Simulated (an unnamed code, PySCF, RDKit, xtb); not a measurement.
# BGeNF2: from the formula to a structure, part 2 of 2

Task: start from the formula BGeNF2, draw up candidate structures, narrow them down in stages, and characterise the one that lies lowest at 298.15 K.

xtb, the unnamed code and PySCF; isolated molecules. The steps go on from the part before.

**12. c209b at CCSD(T)/def2-SVP**

Input file input.yaml:

```yaml
crystal:
  periodic: [false, false, false]
  atoms:
    - symbol: B
      position_ang: [2.851249, 0.106940, 0.716476]
    - symbol: F
      position_ang: [-0.201958, -1.184351, 2.609523]
    - symbol: F
      position_ang: [4.056259, 0.545306, 0.583460]
    - symbol: Ge
      position_ang: [-0.056691, -0.930839, 0.864368]
    - symbol: "N"
      position_ang: [1.668019, -0.322430, 0.837844]
basis:
  gaussian: {orbitals: def2-SVP}
correlation: {method: ccsd_t, frozen_orbitals: {"N": 1, B: 1, Ge: 9, F: 1}}
```

Run with:

```sh
$ dft run input.yaml --threads 1 --pin off --max-ram 2610MiB --events-out events.jsonl --progress --plain --runs-dir runs
```

The log of the run (excerpt; [...] marks lines left out):

```text
Warning: RAYON_NUM_THREADS=1 ignored (pool sized by the plan → 1); use --threads N
Functional definition: HF
  name "HF"
[...]
856 factors; integrals over basis functions are off by at most 1.2e-3 eV
[...]
mean field -64028.51888919 eV, -2353.0046690890 hartree, gradient 1.2e-6 eV, S^2 0.000000; 0 other end points of the search recorded, 0 dependent functions left out
13 core orbitals not correlated: weight in the atoms' cores, before any rotation towards them, 1.000 or more for the frozen orbitals, at most 0.000 for the correlated occupied ones
reference -64028.51888919 eV, -2353.0046690890 hartree; 18, 18 occupied and 57, 57 virtual orbitals, 856 factors
second order -21.90172243 eV of doubles, -0.00000000 eV of singles
cycle   1  -21.26679295 eV  change    6.3e-1 eV  update   1.3e-1
[...]
cycle  10  -22.00570418 eV  change   -3.1e-5 eV  update   2.0e-5
perturbative correction -0.62477023 eV, -0.0229598824 hartree
Total energy: -64051.14936361 eV, -2353.8363236842 hartree
```

It took 3.3 s on 1 thread of Intel Xeon 6975P-C (Granite Rapids), shared host.

**13. Free energies and the winner**

Energies in kcal/mol from c281a; G adds the thermal terms to the CCSD(T)/def2-SVP + MP2/def2-TZVPP - MP2/def2-SVP energy. The columns left of the relaxed level are at the tight-binding geometries.

| label | SMILES | spin | r2SCAN-D4/def2-SVP | B3LYP-D3(BJ)/def2-SVP | HF/def2-SVP | MP2/def2-SVP | CCSD(T)/def2-SVP + MP2/def2-TZVPP - MP2/def2-SVP | G | share at equilibrium | T1 |
| --- | --- | --- | --- | --- | --- | --- | --- | --- | --- | --- |
| c281a | [F][B]([F])[N][Ge] ‡ | singlet | 0.0 | 0.0 | 0.0 | 0.0 | 0.0 | 0.0 | 100.0 % | 0.019 |
| c209b | [F][B][N][Ge][F] ‡ | singlet | 30.4 | 28.8 | 27.5 | 33.4 | 28.1 | 25.9 | < 0.1 % | 0.015 |
| c281at | [F][B]([F])[N][Ge] ‡ | triplet | 84.5 | 67.2 | 37.2 | 78.3 | 72.3 | 69.4 | < 0.1 % | 0.016 |

‡ marks the bonded skeleton alone, with all bonds drawn single: no Lewis structure was assigned that passes a check against the bond lengths.

Lowest found: c281a, `[F][B]([F])[N][Ge]` ‡, a singlet of point group C2v. Bond lengths: B1–F2 1.332 Å, B1–F3 1.332 Å, B1–N5 1.409 Å, Ge4–N5 1.669 Å. Angles: F2–B1–F3 115.9°, F2–B1–N5 122.0°, F3–B1–N5 122.0°, B1–N5–Ge4 180.0°.

```xyz
5

B    -0.9496   -2.2140   -0.8594
F    -0.4873   -3.3614   -1.3523
F    -2.0922   -2.2903   -0.1799
Ge    0.5333    0.4527   -1.2658
N    -0.2709   -0.9935   -1.0454
```

‡ marks the bonded skeleton alone, with all bonds drawn single: no Lewis structure was assigned that passes a check against the bond lengths.

**14. Density, orbitals and dipole (PBE0/def2-TZVPD)**

Input file input.yaml:

```yaml
crystal:
  periodic: [false, false, false]
  atoms:
    - symbol: B
      position_ang: [-0.949567, -2.214025, -0.859353]
    - symbol: F
      position_ang: [-0.487262, -3.361398, -1.352321]
    - symbol: F
      position_ang: [-2.092225, -2.290296, -0.179851]
    - symbol: Ge
      position_ang: [0.533256, 0.452727, -1.265803]
    - symbol: N
      position_ang: [-0.270911, -0.993471, -1.045412]
basis:
  gaussian:
    orbitals: def2-TZVPD
magnetization:
  spin_polarized: false
  initial_magnetization: 0
hamiltonian:
  xc: {name: PBE0}
output: {forces: true, orbitals: {seedname: orbitals}}
```

Run with:

```sh
$ dft run input.yaml --threads 1 --pin off --max-ram 2610MiB --events-out events.jsonl --progress --plain --runs-dir runs
```

The log of the run (excerpt; [...] marks lines left out):

```text
Warning: RAYON_NUM_THREADS=1 ignored (pool sized by the plan → 1); use --threads N
Functional definition: PBE0
  name "PBE0"
[...]
1164 factors; their error is unknown
[...]
mean field -64110.45596774 eV, -2356.0158011868 hartree, gradient 3.5e-5 eV, S^2 0.000000; 0 other end points of the search recorded, 0 dependent functions left out
[...]
reference -64110.45600738 eV, -2356.0158026434 hartree; 31, 31 occupied and 177, 177 virtual orbitals, 1164 factors
Total energy: -64110.45600738 eV, -2356.0158026434 hartree
Atom 0 at    -0.949567    -2.214025    -0.859353 Å, force     0.085595     0.153780    -0.023430 eV/Å
Atom 1 at    -0.487262    -3.361398    -1.352321 Å, force    -0.054404     0.079653     0.047737 eV/Å
Atom 2 at    -2.092225    -2.290296    -0.179851 Å, force     0.089577    -0.016345    -0.057429 eV/Å
Atom 3 at     0.533256     0.452727    -1.265803 Å, force    -0.189970    -0.341624     0.052050 eV/Å
Atom 4 at    -0.270911    -0.993471    -1.045412 Å, force     0.069202     0.124536    -0.018929 eV/Å
Dipole moment:     0.397765     0.715356    -0.109025 e Å
```

Wall time 6.3 s (1 thread of Intel Xeon 6975P-C (Granite Rapids), shared host).

**15. Frequencies after a tight-binding relaxation (GFN2-xTB)**

Input file start.xyz:

```xyz
5
c281a
B     -0.949567    -2.214025    -0.859353
F     -0.487262    -3.361398    -1.352321
F     -2.092225    -2.290296    -0.179851
Ge     0.533256     0.452727    -1.265803
N     -0.270911    -0.993471    -1.045412
```

Run with:

```sh
$ xtb start.xyz --gfn 2 --ohess tight
```

The log of the run (excerpt; [...] marks lines left out):

```text
* xtb version 6.7.1
[...]
          :  # basis functions                  26          :
[...]
          :  # electrons                        26          :
[...]
          :  Hamiltonian                  GFN2-xTB          :
[...]
          :  net charge                          0          :
          :  unpaired electrons                  0          :
[...]
   *** convergence criteria satisfied after 15 iterations ***
[...]
   *** GEOMETRY OPTIMIZATION CONVERGED AFTER 6 ITERATIONS ***
[...]
   *** convergence criteria satisfied after 3 iterations ***
[...]
         ::                     SUMMARY                     ::
         :::::::::::::::::::::::::::::::::::::::::::::::::::::
         :: total energy             -15.700948727752 Eh    ::
         :: gradient norm              0.000054292746 Eh/a0 ::
         :: HOMO-LUMO gap              3.645711006502 eV    ::
         ::.................................................::
         :: SCC energy               -15.778319070277 Eh    ::
         :: -> isotropic ES            0.059721194299 Eh    ::
         :: -> anisotropic ES          0.004192832482 Eh    ::
         :: -> anisotropic XC         -0.004469095956 Eh    ::
         :: -> dispersion             -0.002790051579 Eh    ::
         :: repulsion energy           0.077370342526 Eh    ::
         :: add. restraining           0.000000000000 Eh    ::
         :: total charge               0.000000000000 e     ::
         :::::::::::::::::::::::::::::::::::::::::::::::::::::
[...]
        13        2.0000           -0.4257088             -11.5841 (HOMO)
        14                         -0.2917316              -7.9384 (LUMO)
[...]
     #   Z          covCN         q      C6AA      α(0)
     1   5 B        2.292     0.560    22.125     9.280
     2   9 F        0.723    -0.279    12.098     4.107
     3   9 F        0.723    -0.279    12.098     4.107
     4  32 Ge       0.844     0.354   278.092    35.673
     5   7 N        1.677    -0.356    29.910     8.078
[...]
          | TOTAL ENERGY              -15.700948727751 Eh   |
          | TOTAL ENTHALPY            -15.681122227588 Eh   |
          | TOTAL FREE ENERGY         -15.717481720361 Eh   |
          | GRADIENT NORM               0.000054028640 Eh/α |
[...]
```

**16. Electronic excitations (TD-CAM-B3LYP/def2-SVPD)**

An in-house driver calls PySCF's response routines at TD-CAM-B3LYP/def2-SVPD; it has no typed input.

The log of the run:

```text
coarse grid: 28320 points
cycle   1  E = -2355.8695956960  dE = -8.894e-02  |g| = 8.778e-01  |ddm| = 4.250e+00
cycle   2  E = -2355.5065926366  dE =  3.630e-01  |g| = 1.530e+00  |ddm| = 3.178e+00
cycle   3  E = -2356.0110717020  dE = -5.045e-01  |g| = 2.836e-01  |ddm| = 2.028e+00
cycle   4  E = -2356.0283170400  dE = -1.725e-02  |g| = 6.762e-02  |ddm| = 2.706e-01
cycle   5  E = -2356.0291296216  dE = -8.126e-04  |g| = 1.698e-02  |ddm| = 9.570e-02
cycle   6  E = -2356.0291942518  dE = -6.463e-05  |g| = 3.382e-03  |ddm| = 3.014e-02
cycle   7  E = -2356.0291972708  dE = -3.019e-06  |g| = 9.874e-04  |ddm| = 6.820e-03
final grid: 58448 points
cycle   8  E = -2356.0291883399  dE = -2.155e-07  |g| = 9.969e-04  |ddm| = 3.023e-03
cycle   9  E = -2356.0291881411  dE =  1.988e-07  |g| = 1.420e-03  |ddm| = 2.545e-03
cycle  10  E = -2356.0291885499  dE = -4.089e-07  |g| = 3.080e-04  |ddm| = 1.249e-03
cycle  11  E = -2356.0291885712  dE = -2.128e-08  |g| = 5.749e-05  |ddm| = 5.123e-04
cycle  12  E = -2356.0291885775  dE = -6.235e-09  |g| = 2.439e-05  |ddm| = 2.432e-04
cycle  13  E = -2356.0291885777  dE = -2.642e-10  |g| = 6.343e-06  |ddm| = 5.095e-05
converged SCF energy = -2356.0291885777

Static polarisability (au): isotropic 50.034, principal 37.796 41.727 70.578

Singlet excitations
state   eV       nm        f      main configurations
  1   4.0573    305.6   0.00000   H->L 0.97
  2   4.6519    266.5   0.00061   H-1->L 0.52, H->L+1 0.47
  3   4.9247    251.8   0.00000   H-1->L+1 0.97
  4   5.9440    208.6   0.08437   H-2->L 0.97
  5   6.2998    196.8   0.08406   H-2->L+1 0.97
  6   6.7566    183.5   0.48377   H->L+1 0.48, H-1->L 0.44
  7   7.4875    165.6   0.08278   H->L+2 0.94
  8   7.9489    156.0   0.08208   H-1->L+2 0.95

Triplet excitations (Tamm-Dancoff, eV): 3.5936 3.7597 4.0888
```

The roots found:

| excited state | energy (eV) | strength |
| --- | --- | --- |
| 1 | 4.057 | 0.0000 |
| 2 | 4.652 | 0.0006 |
| 3 | 4.925 | 0.0000 |
| 4 | 5.944 | 0.0844 |
| 5 | 6.300 | 0.0841 |
| 6 | 6.757 | 0.4838 |
| 7 | 7.487 | 0.0828 |
| 8 | 7.949 | 0.0821 |

**17. NMR shieldings (GIAO PBE0/pcSseg-1)**

An in-house driver calls PySCF's response routines at GIAO PBE0/pcSseg-1; it has no typed input.

The log of the run:

```text
coarse grid: 28320 points
cycle   1  E = -2355.4666728975  dE = -1.085e-01  |g| = 1.163e+00  |ddm| = 2.249e+00
cycle   2  E = -2354.2509168477  dE =  1.216e+00  |g| = 2.353e+00  |ddm| = 2.062e+00
cycle   3  E = -2355.5359028374  dE = -1.285e+00  |g| = 6.872e-01  |ddm| = 1.880e+00
cycle   4  E = -2355.6517940269  dE = -1.159e-01  |g| = 1.112e-01  |ddm| = 4.560e-01
cycle   5  E = -2355.6536882163  dE = -1.894e-03  |g| = 5.422e-02  |ddm| = 1.275e-01
cycle   6  E = -2355.6541882606  dE = -5.000e-04  |g| = 1.134e-02  |ddm| = 3.070e-02
cycle   7  E = -2355.6542170464  dE = -2.879e-05  |g| = 3.577e-03  |ddm| = 9.572e-03
cycle   8  E = -2355.6542194430  dE = -2.397e-06  |g| = 1.135e-03  |ddm| = 1.830e-03
final grid: 58448 points
cycle   9  E = -2355.6542252761  dE =  1.746e-06  |g| = 2.906e-03  |ddm| = 2.711e-03
cycle  10  E = -2355.6542124755  dE =  1.280e-05  |g| = 7.825e-03  |ddm| = 6.868e-03
cycle  11  E = -2355.6542273653  dE = -1.489e-05  |g| = 1.710e-04  |ddm| = 4.900e-03
cycle  12  E = -2355.6542273718  dE = -6.506e-09  |g| = 2.252e-05  |ddm| = 1.457e-04
cycle  13  E = -2355.6542273718  dE = -7.094e-11  |g| = 3.417e-06  |ddm| = 1.302e-05
converged SCF energy = -2355.6542273718

GIAO shielding tensors (ppm)
atom      isotropic    diamagn.    paramagn.     s11        s22        s33       span
  0 B       94.039     196.163    -102.124     87.696     88.067    106.353     18.657
  1 F      282.416     466.205    -183.789    134.472    353.778    358.999    224.527
  2 F      282.419     469.499    -187.081    134.477    353.780    359.000    224.523
  3 Ge    1280.705    2758.624   -1477.919    609.964    654.068   2578.083   1968.119
  4 N      -12.182     328.795    -340.977   -212.823   -177.733    354.008    566.831
```

Isotropic shieldings (absolute, not shifts):

| atoms | shielding (ppm) |
| --- | --- |
| B1 | 94.0 |
| F2 | 282.4 |
| F3 | 282.4 |
| Ge4 | 1280.7 |
| N5 | -12.2 |

**18. The cation at the same geometry (PBE0/def2-TZVPD)**

Edit input.yaml of step 14 so:

```diff
@@ -16,7 +16,7 @@
     orbitals: def2-TZVPD
+total_charge: 1
 magnetization:
-  spin_polarized: false
-  initial_magnetization: 0
+  spin_polarized: true
+  initial_magnetization: 1
 hamiltonian:
   xc: {name: PBE0}
-output: {forces: true, orbitals: {seedname: orbitals}}
```

Run with:

```sh
$ dft run input.yaml --threads 1 --pin off --max-ram 2610MiB --events-out events.jsonl --progress --plain --runs-dir runs
```

The log of the run:

```text
Warning: RAYON_NUM_THREADS=1 ignored (pool sized by the plan → 1); use --threads N
[... 2 set-up lines as earlier in the session ...]
  parameter a = 0.25
  parameter kappa = 0.804
  parameter beta = 0.06672455060314922
  exchange = (1 - a)*pbe_x(kappa = kappa, mu = beta*pi^2/3) + a*exact_x
  correlation = pbe_c(beta = beta)
1164 factors; their error is unknown
mean field evaluation 1: about -64071.4211 eV, gradient 8.2e1 eV
mean field evaluation 2: about -63900.3267 eV, gradient 1.8e2 eV
mean field evaluation 4: about -64092.5323 eV, gradient 3.3e1 eV
mean field evaluation 8: about -64099.8906 eV, gradient 1.6e0 eV
mean field evaluation 16: about -64100.1670 eV, gradient 3.4e-3 eV
mean field evaluation 32: about -64100.0467 eV, gradient 7.1e-1 eV
mean field -64100.16700545 eV, -2355.6376887966 hartree, gradient 1.5e-5 eV, S^2 0.755081; 4 other end points of the search recorded, 0 dependent functions left out
reference -64100.16704464 eV, -2355.6376902366 hartree; 31, 30 occupied and 177, 178 virtual orbitals, 1164 factors
Total energy: -64100.16704464 eV, -2355.6376902366 hartree
```

Wall time 24 s (1 thread of Intel Xeon 6975P-C (Granite Rapids), shared host); peak memory 0.93 GiB.

Difference from the parent: 10.29 eV.

**19. The anion at the same geometry (PBE0/def2-TZVPD)**

Input file input.yaml:

```yaml
crystal:
  periodic: [false, false, false]
  atoms:
    - {symbol: B, position_ang: [-0.949567, -2.214025, -0.859353]}
    - {symbol: F, position_ang: [-0.487262, -3.361398, -1.352321]}
    - {symbol: F, position_ang: [-2.092225, -2.290296, -0.179851]}
    - {symbol: Ge, position_ang: [0.533256, 0.452727, -1.265803]}
    - {symbol: "N", position_ang: [-0.270911, -0.993471, -1.045412]}
basis:
  gaussian:
    orbitals: def2-TZVPD
total_charge: -1
magnetization:
  spin_polarized: true
  initial_magnetization: 1
hamiltonian:
  xc: pbe0
scf:
  lower_state_search: "off"
```

Run with:

```sh
$ dft run input.yaml --threads 1 --pin off --max-ram 2610MiB --events-out events.jsonl --progress --plain --runs-dir runs
```

The log of the run (excerpt; [...] marks lines left out):

```text
Warning: RAYON_NUM_THREADS=1 ignored (pool sized by the plan → 1); use --threads N
[... 2 set-up lines as earlier in the session ...]
[...]
1164 factors; their error is unknown
[...]
mean field -64111.06608213 eV, -2356.0382224767 hartree, gradient 4.6e-6 eV, S^2 0.755950; 0 other end points of the search recorded, 0 dependent functions left out
reference -64111.06612118 eV, -2356.0382239120 hartree; 32, 31 occupied and 176, 177 virtual orbitals, 1164 factors
Total energy: -64111.06612118 eV, -2356.0382239120 hartree
Checks for a lower state left out: stability, starts, cluster_reference, orbital_swaps, neighbouring_geometries, increment
```

Wall time 7.2 s (1 thread of Intel Xeon 6975P-C (Granite Rapids), shared host); peak memory 0.55 GiB.

Parent less the species with the added electron: 0.61 eV.

**20. The triplet at the same geometry (PBE0/def2-TZVPD)**

Edit input.yaml of step 19 so:

```diff
@@ -11,9 +11,6 @@
     orbitals: def2-TZVPD
-total_charge: -1
 magnetization:
   spin_polarized: true
-  initial_magnetization: 1
+  initial_magnetization: 2
 hamiltonian:
   xc: pbe0
-scf:
-  lower_state_search: "off"
```

Run with:

```sh
$ dft run input.yaml --threads 1 --pin off --max-ram 2610MiB --events-out events.jsonl --progress --plain --runs-dir runs
```

The log of the run (excerpt; [...] marks lines left out):

```text
Warning: RAYON_NUM_THREADS=1 ignored (pool sized by the plan → 1); use --threads N
[... 7 set-up lines as earlier in the session ...]
1164 factors; their error is unknown
mean field evaluation 1: about -64092.2933 eV, gradient 5.7e1 eV
mean field evaluation 2: about -63970.6868 eV, gradient 1.3e2 eV
mean field evaluation 4: about -64104.8892 eV, gradient 1.7e1 eV
mean field evaluation 8: about -64105.8654 eV, gradient 2.1e-1 eV
mean field evaluation 16: about -64106.1200 eV, gradient 5.8e-3 eV
mean field evaluation 32: about -64107.0035 eV, gradient 3.0e-2 eV
mean field evaluation 64: about -64105.9906 eV, gradient 8.5e0 eV
mean field -64107.00358942 eV, -2355.8889286235 hartree, gradient 8.0e-6 eV, S^2 2.009285; 6 other end points of the search recorded, 0 dependent functions left out
reference -64107.00362983 eV, -2355.8889301086 hartree; 32, 30 occupied and 176, 178 virtual orbitals, 1164 factors
Total energy: -64107.00362983 eV, -2355.8889301086 hartree
```

Run time: 52 s. Hardware: 1 thread of Intel Xeon 6975P-C (Granite Rapids), shared host; peak memory 0.93 GiB.

It lies 3.45 eV above the singlet.

**21. Stability of the closed-shell solution (PBE0/def2-SVP)**

Input file job.py:

```python
# FB(F)[N+]#[Ge-]
from pyscf import gto, dft

mol = gto.Mole()
mol.atom = '''
B       -0.949567      -2.214025      -0.859353
F       -0.487262      -3.361398      -1.352321
F       -2.092225      -2.290296      -0.179851
Ge       0.533256       0.452727      -1.265803
N       -0.270911      -0.993471      -1.045412
'''
mol.max_memory = 1860
mol.spin = 0
mol.basis = 'def2-svp'
mol.charge = 0
mol.verbose = 3
mol.build()

myscf = dft.RKS(mol, xc='pbe0')
myscf = myscf.density_fit(auxbasis='def2-universal-jkfit')
myscf.max_cycle = 100
myscf.grids.level = 3
myscf.kernel()
if not myscf.converged:
    myscf = myscf.newton().run(myscf.mo_coeff, myscf.mo_occ)

energy = myscf.e_tot
print('E = %.10f Eh' % energy)
mo_i, mo_e, stable_i, stable_e = myscf.stability(internal=True, external=True, return_status=True)
print('stable: internal', stable_i, 'external', stable_e)
```

Run with:

```sh
$ OMP_NUM_THREADS=1 python job.py
```

The log of the run:

```text
converged SCF energy = -2355.42019743106
E = -2355.4201974311 Eh
<class 'pyscf.df.df_jk.DFRKS'> wavefunction is stable in the internal stability analysis
<class 'pyscf.df.df_jk.DFRKS'> wavefunction is stable in the real -> complex stability analysis
<class 'pyscf.df.df_jk.DFRKS'> wavefunction is stable in the RHF/RKS -> UHF/UKS stability analysis
stable: internal True external True
```

**22. Results**

What follows sums up all 2 parts.

| quantity | value |
| --- | --- |
| lowest structure found | [F][B]([F])[N][Ge] ‡, singlet, C2v |
| next finalist | [F][B][N][Ge][F] ‡, singlet, 25.9 kcal/mol higher in G |
| share at equilibrium, among the finalists | 100.0 % |
| funnel | 19 starts, 6 minima at GFN2-xTB, 8 screening runs, 1 rescued, 3 relaxed, 3 ranked |
| harmonic wavenumbers, lowest and highest (B3LYP-D3(BJ)/def2-SVP) | 106 and 1530 cm⁻¹ |
| rotational constants, same geometry | 0.3481, 0.04334, 0.03854 cm⁻¹ |
| dipole moment (PBE0/def2-TZVPD) | 3.97 D |
| HOMO energy (PBE0/def2-TZVPD) | -8.27 eV |
| LUMO energy (PBE0/def2-TZVPD) | -2.49 eV |
| HOMO–LUMO gap (PBE0/def2-TZVPD) | 5.79 eV |
| lowest excitation (TD-CAM-B3LYP/def2-SVPD) | 4.06 eV (f = 0.000) |
| strongest of the states computed, same level | 6.76 eV (f = 0.484) |
| lowest triplet excitation, same level, Tamm-Dancoff | 3.59 eV |
| vertical ionisation energy | 10.29 eV |
| vertical electron affinity | 0.61 eV |
| vertical triplet less singlet | +3.45 eV |

What this shows: `[F][B]([F])[N][Ge]` ‡ comes out lowest. Among the finalists first place is clear (25.9 kcal/mol); structures outside the list aren't covered. r2SCAN-D4/def2-SVP, B3LYP-D3(BJ)/def2-SVP, HF/def2-SVP and MP2/def2-SVP already put its bonding pattern lowest among the structures in one piece. The search is not exhaustive (a finite list of starts, one conformer a finalist), so a lower isomer can't be ruled out.

‡ marks the bonded skeleton alone, with all bonds drawn single: no Lewis structure was assigned that passes a check against the bond lengths.
